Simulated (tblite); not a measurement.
# C3H14OSi3: the cost of one run

The runs use tblite 0.8.0 and PySCF 2.14.0, with density-fitted response routines of our own; the level of theory stands in each step. All values are computed, except where a source is named. Atoms are numbered from 0 throughout.

### 1 The molecule as given

21 atoms, charge 0, multiplicity 1; geometry from: force field or distance geometry start.

Bonds of the start (Å): C0–C1 1.51, C1–C2 1.53, C2–Si3 1.88, Si3–O4 1.70, O4–Si5 1.73, Si5–Si6 2.21, C0–H7 1.13, C0–H8 1.10, C0–H9 1.12, C1–H10 1.12, C1–H11 1.11, C2–H12 1.12, C2–H13 1.11, Si3–H14 1.49, Si3–H15 1.47, Si5–H16 1.48, Si5–H17 1.45, Si6–H18 1.47, Si6–H19 1.49, Si6–H20 1.46.

### 2 Relaxing the molecule with GFN2-xTB

The job: settings as JSON, then the geometry in Å.

```
{"job": {"kind": "relax", "xc": "GFN2-xTB", "basis": "xTB"}, "charge": 0, "multiplicity": 1}
C     -3.028300     0.633700    -0.125400
C     -2.836100    -0.808100     0.265100
C     -1.561200    -1.303600    -0.410400
Si    -0.226600    -0.149400     0.235400
O      1.343400    -0.752800     0.004600
Si     2.357600     0.653400    -0.050600
Si     4.494600     0.163400     0.248700
H     -2.177800     1.268400     0.260700
H     -3.138500     0.767500    -1.206700
H     -3.923400     1.003600     0.440800
H     -2.613500    -0.807500     1.360800
H     -3.712500    -1.443900     0.026600
H     -1.358700    -2.353600    -0.089200
H     -1.633300    -1.254700    -1.521500
H     -0.333300     1.075100    -0.598200
H     -0.566600     0.114500     1.643500
H      1.921500     1.501000     1.087400
H      2.090600     1.403100    -1.262200
H      4.688000    -1.295200     0.250700
H      4.946200     0.758700     1.541800
H      5.258900     0.843100    -0.793300
```

Run with:

```
OMP_NUM_THREADS=1 python probes_run.py task.json out
```

One launch serves the whole session: the jobs run in the order shown.

Q: Estimate the wall time and peak memory of this first job on 1 thread of Arm Neoverse V1, shared host.

About 1.7 s, with a peak of 0.18 GiB.
